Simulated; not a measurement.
# Monolayer Cr2CS2 (M2XT2-fcc type, a generated structure): simulated STM, part 2 of 3

The task: relax monolayer Cr2CS2 (M2XT2-fcc type, a generated structure) and compute the vacuum tail of its states by energy, as an STM tip samples it.

DFT PBE+D3(BJ), scalar-relativistic, plane waves, PAW. Earlier steps stand in the parts before.

## Step 4: Relaxing the atoms

input.yaml

```yaml
crystal:
  lattice:
    - [3.016104872, 0.0, 0.0]
    - [-1.508052436, 2.6120234396, 0.0]
    - [0.0, 0.0, 22.1371619148]
  atoms:
    - { symbol: Cr, position: [0.3333333333, 0.6666666667, 0.546739585], spin: 1.04 }
    - { symbol: Cr, position: [0.6666666667, 0.3333333333, 0.453259596], spin: 1.04 }
    - { symbol: C, position: [0.0, 0.0, 0.499999313] }
    - { symbol: S, position: [0.6666666667, 0.3333333333, 0.6160302738] }
    - { symbol: S, position: [0.3333333333, 0.6666666667, 0.3839697262] }
basis:
  ecutwfc: 420.0
  fft_grid_basis: typed
kpoints:
  mp_grid: { grid: [12, 12, 1] }
hamiltonian:
  xc: pbe
  dispersion: d3bj
  pseudopotentials: { kind: paw }
scf:
  occupations: { method: gaussian, width: 0.05 }
output:
  forces: true
  eigenvalues: true
  populations: true
efield:
  axis: 3
  dipole_correction: true
  ramp_width: 0.04
magnetization:
  spin_polarized: true
relax:
  adjacent_minimum: "off"
  f_tol: 0.04
  max_steps: 40
```

The run is started by

```console
> dft run input.yaml --threads 1 --pin off --max-ram 2211MiB --backend cpu --events-out ev --progress --plain --runs-dir out
```

The log of the run:

```text
Warning: RAYON_NUM_THREADS=1 ignored (pool sized by the plan → 1); use --threads N
Engine: dft, aarch64-unknown-linux-gnu
Pseudopotentials: kind: paw
Pseudopotential: Cr, paw, valence charge 14, recommended cutoff 420 eV (normal), Cr.paw
Pseudopotential: C, paw, valence charge 4, recommended cutoff 420 eV (normal), C.paw
Pseudopotential: S, paw, valence charge 6, recommended cutoff 420 eV (normal), S.paw
Functional definition: PBE
  parameter kappa = 0.804
  parameter beta = 0.06672455060314922
  exchange = pbe_x(kappa = kappa, mu = beta*pi^2/3)
  correlation = pbe_c(beta = beta)
Crystal: 5 atoms, lattice volume = 174.400 Å³
Basis set: ecut = 420 eV, 3301 PW (Γ), exchange–correlation on 48×48×300 points (8 copies of the dense FFT grid, shifted against one another)
Bands: 29, of which v1, the nominal top of the filled ones, is band 22 counted from 1 (21 counted from 0)
Symmetry: 6 space group operations
k-points: 19 of 144 (time reversal used)
Non-local potential: Cr, projectors of the file, l = 0: 3, l = 1: 2, l = 2: 3, l = 3: 1
Non-local potential: C, projectors of the file, l = 0: 2, l = 1: 2, l = 2: 1
Non-local potential: S, projectors of the file, l = 0: 2, l = 1: 2, l = 2: 2
PAW form: soft (Blöchl's): semilocal exchange-correlation on the pseudo side does not see the compensation charge
PAW one-centre angular grid: Cr, 590 points (default); XC on 64 Gauss nodes
PAW one-centre angular grid: C, 110 points (default); XC on 64 Gauss nodes
PAW one-centre angular grid: S, 110 points (default); XC on 64 Gauss nodes
Initial density: superposition of atomic densities (neutral atoms: chi_scale 0, normalization atom)
Starting moments: Σ|m| = 2.08 μB on 2 of 5 sites
Initial wavefunctions: pseudopotential atomic-orbital guess
Functional: x = pbe(κ = 0.804, μ = 0.2195149727645171), c = pbe(β = 0.06672455060314922)
SCF iter   1: F=—  HF=-8821.877102 eV  |F-HF|=—  |Δ(HF+E_count)|=         —  Δρ=7.11e-2 (↑7.11e-2 ↓6.02e-2)  dr2=3.33e1  dr2_m=1.21e-1  M=1.273 μB ∫|m|=1.506 μB  β_m=0.77  ethr=3.10e-3  p=-0.000 e·Å  D=-7.16e-10 V/Å  ΔV_dip=0.00 eV  dr2_dipole=2.50e-8  V_vac-E_F(+/−)=6.42/6.42 eV  ⟨swp⟩=11.1  Hψ=6890  notcnv=0
Mixer restart at iter 1: flushing history
efield: sawtooth ramp at fractional position 0.9800 (placed from the atoms, in the widest stretch of the axis that holds none; the zero of the levels goes with the place), width 0.0400; the density the first Hamiltonian is built on has a dipole p = -0.000 e·Å; the dipole correction subtracts the counter field D = -7.16e-10 V/Å, which shifts the + side's vacuum level by +0.00 eV against the − side's; the planar-averaged density in the ramp window peaks in size at 8.9e-6 e/Å³
preconditioner: auto → LDOS  [metal: Δε(μ)=0.037 eV  Ē_g=8.325 eV  σ=0.050 eV  W_gap=0.38  n_scr=14 (ndim 8)  ℏωp=14.9 eV  f_vac=0.609  D(μ)=4.29/eV (n_scr^D=14)]
spin=Collinear: LDOS preconditioning applied to the charge; magnetization (m = ρ↑ − ρ↓) channel mixes plain (no charge-response kernel on spin).
SCF iter   2: F=—  HF=-8815.940863 eV  |F-HF|=—  |Δ(HF+E_count)|=    5.94e0  Δρ=3.83e-2 (↑3.53e-2 ↓3.83e-2)  dr2=1.14e1  dr2_m=7.45e-3  M=1.303 μB ∫|m|=1.626 μB  β_m=0.47  ethr=3.10e-3  p=0.000 e·Å  D=7.28e-6 V/Å  ΔV_dip=-0.00 eV  dr2_dipole=1.38e-8  V_vac-E_F(+/−)=5.87/5.87 eV  ⟨swp⟩=3.2  Hψ=2638  notcnv=1  defer=62
density mixer auto → msr1: a metal under ldos (density of states about μ 1.65 of a free-electron gas's, 14 screened modes)
SCF iter   3: F=—  HF=-8813.449136 eV  |F-HF|=—  |Δ(HF+E_count)|=    2.49e0  Δρ=8.26e-3 (↑8.26e-3 ↓7.37e-3)  dr2=9.94e-2  dr2_m=5.12e-2  M=1.366 μB ∫|m|=1.720 μB  β_m=0.58  ethr=3.10e-3  p=0.000 e·Å  D=6.08e-6 V/Å  ΔV_dip=-0.00 eV  dr2_dipole=2.87e-8  V_vac-E_F(+/−)=5.51/5.51 eV  ⟨swp⟩=4.2  Hψ=3215  notcnv=0  defer=67
SCF iter   4: F=—  HF=-8813.500084 eV  |F-HF|=—  |Δ(HF+E_count)|=         —  Δρ=4.38e-3 (↑1.83e-3 ↓4.38e-3)  dr2=3.56e-2  dr2_m=1.00e-2  M=1.415 μB ∫|m|=1.775 μB  β_m=0.58  ethr=2.26e-4  p=-0.000 e·Å  D=-9.33e-6 V/Å  ΔV_dip=0.00 eV  dr2_dipole=3.79e-8  V_vac-E_F(+/−)=5.34/5.34 eV  ⟨swp⟩=2.8  Hψ=2460  notcnv=0  defer=68
SCF iter   5: F=—  HF=-8813.509579 eV  |F-HF|=—  |Δ(HF+E_count)|=   9.50e-3  Δρ=3.52e-3 (↑3.52e-3 ↓3.15e-3)  dr2=6.66e-4  dr2_m=1.74e-2  M=1.532 μB ∫|m|=1.920 μB  β_m=0.72  ethr=8.10e-5  p=-0.000 e·Å  D=-2.10e-6 V/Å  ΔV_dip=0.00 eV  dr2_dipole=9.56e-10  V_vac-E_F(+/−)=5.40/5.40 eV  ⟨swp⟩=2.1  Hψ=1724  notcnv=0  defer=68
SCF iter   6: F=—  HF=-8813.514955 eV  |F-HF|=—  |Δ(HF+E_count)|=         —  Δρ=3.98e-3 (↑3.98e-3 ↓3.22e-3)  dr2=1.98e-3  dr2_m=2.04e-2  M=1.684 μB ∫|m|=2.099 μB  β_m=0.79  ethr=1.51e-6  p=-0.000 e·Å  D=-1.00e-6 V/Å  ΔV_dip=0.00 eV  dr2_dipole=1.38e-9  V_vac-E_F(+/−)=5.37/5.37 eV  ⟨swp⟩=3.1  Hψ=2359  notcnv=0  defer=68
SCF iter   7: F=—  HF=-8813.514190 eV  |F-HF|=—  |Δ(HF+E_count)|=   7.65e-4  Δρ=2.36e-3 (↑2.36e-3 ↓2.08e-3)  dr2=1.84e-3  dr2_m=7.54e-3  M=1.768 μB ∫|m|=2.208 μB  β_m=0.89  ethr=1.51e-6  p=-0.000 e·Å  D=-3.30e-7 V/Å  ΔV_dip=0.00 eV  dr2_dipole=1.36e-9  V_vac-E_F(+/−)=5.39/5.39 eV  ⟨swp⟩=2.5  Hψ=2136  notcnv=0  defer=68
SCF iter   8: F=—  HF=-8813.514929 eV  |F-HF|=—  |Δ(HF+E_count)|=   7.39e-4  Δρ=1.34e-3 (↑1.34e-3 ↓9.71e-4)  dr2=9.11e-4  dr2_m=2.03e-3  M=1.889 μB ∫|m|=2.358 μB  β_m=0.83  ethr=1.51e-6  p=0.000 e·Å  D=2.87e-6 V/Å  ΔV_dip=-0.00 eV  dr2_dipole=1.38e-9  V_vac-E_F(+/−)=5.43/5.43 eV  ⟨swp⟩=3.2  Hψ=2367  notcnv=0  defer=68
SCF iter   9: F=—  HF=-8813.514842 eV  |F-HF|=—  |Δ(HF+E_count)|=   8.65e-5  Δρ=6.99e-4 (↑6.99e-4 ↓4.78e-4)  dr2=8.15e-5  dr2_m=5.45e-4  M=1.932 μB ∫|m|=2.410 μB  β_m=0.84  ethr=1.51e-6  p=0.000 e·Å  D=6.44e-8 V/Å  ΔV_dip=-0.00 eV  dr2_dipole=5.84e-12  V_vac-E_F(+/−)=5.40/5.40 eV  ⟨swp⟩=2.3  Hψ=1876  notcnv=0  defer=66
SCF iter  10: F=—  HF=-8813.514802 eV  |F-HF|=—  |Δ(HF+E_count)|=   4.00e-5  Δρ=3.17e-4 (↑3.17e-4 ↓2.61e-4)  dr2=9.67e-6  dr2_m=1.30e-4  M=1.966 μB ∫|m|=2.455 μB  β_m=0.92  ethr=1.85e-7  p=-0.000 e·Å  D=-5.62e-8 V/Å  ΔV_dip=0.00 eV  dr2_dipole=2.01e-13  V_vac-E_F(+/−)=5.39/5.39 eV  ⟨swp⟩=2.9  Hψ=2302  notcnv=0  defer=66
SCF iter  11: F=—  HF=-8813.514801 eV  |F-HF|=—  |Δ(HF+E_count)|=   1.57e-6  Δρ=1.03e-5 (↑1.03e-5 ↓6.54e-6)  dr2=4.28e-7  dr2_m=6.58e-8  M=1.956 μB ∫|m|=2.441 μB  β_m=0.94  ethr=2.20e-8  p=-0.000 e·Å  D=-1.97e-7 V/Å  ΔV_dip=0.00 eV  dr2_dipole=2.16e-11  V_vac-E_F(+/−)=5.40/5.40 eV  ⟨swp⟩=2.9  Hψ=2266  notcnv=0  defer=65
SCF iter  12: F=-8813.514800 eV  HF=-8813.514800 eV  |F-HF|=3.52e-8  |Δ(HF+E_count)|=   7.06e-7  Δρ=3.67e-6 (↑3.67e-6 ↓3.53e-6)  dr2=6.31e-8  dr2_m=6.35e-9  M=1.955 μB ∫|m|=2.441 μB  ethr=9.72e-10  p=0.000 e·Å  D=7.08e-8 V/Å  ΔV_dip=-0.00 eV  dr2_dipole=4.27e-10  V_vac-E_F(+/−)=5.40/5.40 eV  ⟨swp⟩=10.0  Hψ=5368  notcnv=0
SCF 1 converged in 12 iterations: F = -8813.514800 eV  dr2 = 6.31e-8
relax step   1: F+E_penalty+E_count = -8813.51479976 eV  Δ(F+E_penalty+E_count) = +0.000e0 eV  max|allowed force component| = 3.635e-2 eV/Å  Δτ_max = 0.0000 Å  (12 SCF iters, dr2 threshold 4.00e-5 eV, accepted)
Initial density: handed on by an earlier stage of this run
Starting moments: Σ|m| = 2.08 μB on 2 of 5 sites; this step starts from the density that it was given
Initial wavefunctions: those handed on with the density
iter 1 solved again at ethr=1.10e-10 eV; its pass at ethr=3.10e-3 eV (dr2=4.85e-8 eV) is discarded
SCF iter   1: F=—  HF=-8813.514800 eV  |F-HF|=—  |Δ(HF+E_count)|=         —  Δρ=5.31e-6 (↑5.31e-6 ↓4.10e-6)  dr2=4.87e-8  dr2_m=2.37e-8  M=1.956 μB ∫|m|=2.441 μB  β_m=1.00  ethr=1.10e-10  p=0.000 e·Å  D=7.08e-8 V/Å  ΔV_dip=-0.00 eV  dr2_dipole=6.18e-13  V_vac-E_F(+/−)=5.40/5.40 eV  ⟨swp⟩=1.6  Hψ=3292  notcnv=0
efield: sawtooth ramp at fractional position 0.9800 (handed on by an earlier solve), width 0.0400; the density the first Hamiltonian is built on has a dipole p = 0.000 e·Å; the dipole correction subtracts the counter field D = 7.08e-8 V/Å, which shifts the + side's vacuum level by -0.00 eV against the − side's; the planar-averaged density in the ramp window peaks in size at 8.4e-6 e/Å³
preconditioner: auto → LDOS  [metal: Δε(μ)=0.020 eV  Ē_g=7.240 eV  σ=0.050 eV  W_gap=0.22  n_scr=12 (ndim 8)  ℏωp=14.9 eV  f_vac=0.616  D(μ)=3.43/eV (n_scr^D=12)]
spin=Collinear: LDOS preconditioning applied to the charge; magnetization (m = ρ↑ − ρ↓) channel mixes plain (no charge-response kernel on spin).
SCF iter   2: F=-8813.514800 eV  HF=-8813.514800 eV  |F-HF|=4.55e-9  |Δ(HF+E_count)|=  5.15e-10  Δρ=1.95e-6 (↑1.95e-6 ↓1.54e-6)  dr2=1.90e-8  dr2_m=5.53e-10  M=1.956 μB ∫|m|=2.441 μB  ethr=1.10e-10  p=0.000 e·Å  D=3.81e-8 V/Å  ΔV_dip=-0.00 eV  dr2_dipole=1.54e-10  V_vac-E_F(+/−)=5.40/5.40 eV  ⟨swp⟩=3.2  Hψ=4169  notcnv=0
SCF 2 converged in 2 iterations: F = -8813.514800 eV  dr2 = 1.90e-8
relax step   2: F+E_penalty+E_count = -8813.51479979 eV  Δ(F+E_penalty+E_count) = -2.637e-8 eV  max|allowed force component| = 3.621e-2 eV/Å  Δτ_max = 0.0000 Å  (2 SCF iters, accepted)
an SCF from antiferromagnetic starting moments (-2.00, 2.00, 0.00, 0.00, 0.00 Bohr magnetons, atom by atom) was not made, so that it is not known whether that order lies lower: the deck asks for what bars it, or types moments that do (magnetization.spin_polarized, in the input reference, names some of the keys), or the run goes by scf.lower_state_search: light, the default, which as a rule tries one only behind a close that has lost an order of both signs, or on which an open d or half-filled 4f shell of a PAW file has lost a moment that was set nearer to Hund's than to what is left; or, under a Hubbard U, one that names an f shell that the input leaves bare beside given moments, or a larger moment for a shell of low spin that is given one. standard, with a start from the atoms, tries one behind each close (in a relaxation, ahead of its steps or at their end). To set out from that order, type those moments (crystal.atoms[].spin; where shells were raised to Hund's moment, beside crystal.symmetry.detect: false) under scf.lower_state_search: light. The bands of the close that named these starting moments, or of the one ahead of a search that led to it (under cold or Methfessel-Paxton smearing those of the Gaussian ahead of it) read a cost of +107.25 meV for the turn to them, carried on from a small turn (+107.25 by the pairs of d shells alone)
SCF converged after 2 iterations
Stability not checked: this state was not tested for a lower state beside it, because the mixer in use, unlike msr1, does not test its closes by its own steps (another_mixer; see scf.mixing.algorithm and scf.lower_state_search)
Magnetization: 1.9555 μB (22.9778 up, 21.0222 down)
Absolute magnetization: 2.4412 μB (∫|ρ↑−ρ↓|, with the PAW one-centre terms)
Spin contamination: 0.0600 ħ² per cell (⟨S²⟩ above its minimum at these occupations)
Per-site moments (μB) at R_I (Å): [(0.9387450239114842, 0.8355435716923137), (0.938705098083674, 0.8355409828535697), (-0.0927357057976492, 0.8355409828535697), (-0.05252225675544972, 0.95724381926034), (-0.052519743414113085, 0.9572388758512353)]
Free energy (F): -8813.514800 eV
Harris-Foulkes:  -8813.514800 eV  (|F-HF|=4.55e-9)
Internal energy: -8813.510509 eV  (E = F + TS)
E sigma→0 (E₀):  -8813.512655 eV
Entropy (-TS):   -0.004291 eV (-0.858 meV/atom)
Fermi energy:    1.134703 eV
Dipole field:    D = -0.000018 V/Å  (p = -0.000017 e·Å, saw-weighted, corrected)
Work function:   Φ+ = 5.3965 eV   Φ− = 5.3961 eV
Levels:          The Fermi level and band energies are counted from a zero that moves with the ramp; work functions are not
--- Per-component energies (eV) ---
  E_band       = -909.196050
  E_kinetic    = 990.924307
  E_local      = -48707.148030  (includes V_loc(G=0)·N_el)
  E_nonlocal   = 241.279701
  E_hartree    = 23826.280246
  E_xc         = -523.451931
  E_vxc        = -593.361308  (∫ρ·V_xc dr)
  E_paw        = -3688.803734  (= ΣΔE_a)
  E_vpaw       = -493.452381  (= ΣTr[D̂ρ^β])
  E_aug_tail   = 0.000781  (compensation charges beyond the density's cutoff)
  E_efield     = 0.000000  (sawtooth field / dipole correction)
  E_vefield    = -0.000000  (∫n·V_field dr)
  E_ewald      = 19048.907898
  E_disp       = -1.499746  (pairwise vdW)
  E_smearing   = -0.004291  (= −TS)
  E_closure    = -0.000000  (closes the sum)
  Σ components = -8813.514800   (vs F -8813.514800, Δ=0.00e0)
--- Forces (eV/Å), atoms counted from 1 ---
  atom   1  Cr     0.00000000     0.00000000    -0.03608176
  atom   2  Cr     0.00000000    -0.00000000     0.03621339
  atom   3  C      0.00000000    -0.00000000     0.00014583
  atom   4  S      0.00000000     0.00000000     0.01441329
  atom   5  S     -0.00000000     0.00000000    -0.01467446
  max |Σ_I F_I| component: 1.63e-5 eV/Å
--- Band table (eV; the first three rows and the last of 38) ---
  k-point 0 ↑: bands = ["-71.5049", "-71.4566", "-42.9541", "-42.8154", "-42.8154", "-42.7679", "-42.7679", "-42.7145", "-13.9305", "-13.4702", "-11.0026", "-5.8019", "-3.5259", "-3.5259", "-2.6737", "-1.1505", "-1.0656", "-1.0656", "-0.5417", "-0.5417", "-0.1209", "0.8474", "0.8474", "2.1798", "2.1798", "2.9959", "3.4648", "3.4648", "5.9650"]
  k-point 1 ↑: bands = ["-71.5030", "-71.4562", "-42.9516", "-42.8293", "-42.8197", "-42.7753", "-42.7685", "-42.7129", "-13.8063", "-13.3657", "-10.9466", "-5.6642", "-3.8141", "-3.4775", "-2.4256", "-1.5739", "-1.0795", "-1.0040", "-0.6948", "-0.5834", "-0.1842", "0.8181", "0.8671", "1.9126", "2.2499", "3.0624", "3.2154", "3.3804", "5.9370"]
  k-point 2 ↑: bands = ["-71.4979", "-71.4553", "-42.9464", "-42.8641", "-42.8308", "-42.7936", "-42.7706", "-42.7116", "-13.4457", "-13.0628", "-10.7930", "-5.2715", "-4.2530", "-3.3604", "-2.3474", "-2.1820", "-1.4929", "-1.0328", "-0.7989", "-0.7827", "-0.4134", "0.6905", "0.8490", "1.6410", "2.3462", "2.3985", "3.1455", "3.6433", "5.2784"]
  k-point 18 ↓: bands = ["-70.3069", "-70.3069", "-41.8704", "-41.8393", "-41.8393", "-41.7537", "-41.5708", "-41.5707", "-11.0481", "-11.0481", "-9.9471", "-4.5741", "-4.5741", "-4.4409", "-4.1996", "-3.1077", "-3.1077", "-2.1914", "-2.0445", "-2.0445", "1.4599", "1.7355", "1.7355", "2.6484", "2.6485", "2.7940", "3.8121", "4.5163", "4.9369"]
--- Relaxed structure (2 steps of the walk, 2 accepted, 0 SCFs on fresh bases) ---
  F+E_penalty+E_count = -8813.51479979 eV   max|allowed force component| = 3.621e-2 eV/Å
  atoms:
    - { symbol: Cr, position: [0.3333333333333333, 0.6666666666666666, 0.546739585] }
    - { symbol: Cr, position: [0.6666666666666666, 0.3333333333333333, 0.45325959600000004] }
    - { symbol: C, position: [0.0, 0.0, 0.499999313] }
    - { symbol: S, position: [0.6666666666666666, 0.3333333333333333, 0.6160302738] }
    - { symbol: S, position: [0.3333333333333333, 0.6666666666666666, 0.3839697262000001] }
--- Löwdin populations: 5 sites ---
  site symbol       q [e]    m [muB]
     0     Cr     13.4522     1.1117
     1     Cr     13.4522     1.1116
     2      C      4.6820    -0.1404
     3      S      6.0804    -0.0664
     4      S      6.0804    -0.0664
  spilling = 0.005745 (of n_electrons = 44.000000)
```

It took 39 s on 1 thread of Arm Neoverse V2, shared host; peak memory 0.5 GiB.

Relaxation path:

```
step  E - E(step 1) (eV/cell)  largest force component (eV/Å)
   1                   0.0000                          0.0363
   2                   0.0000                          0.0362
```

Step 1 is the start.

Read from this run: work function 5.40 eV.

(Continued in part 3 of 3.)
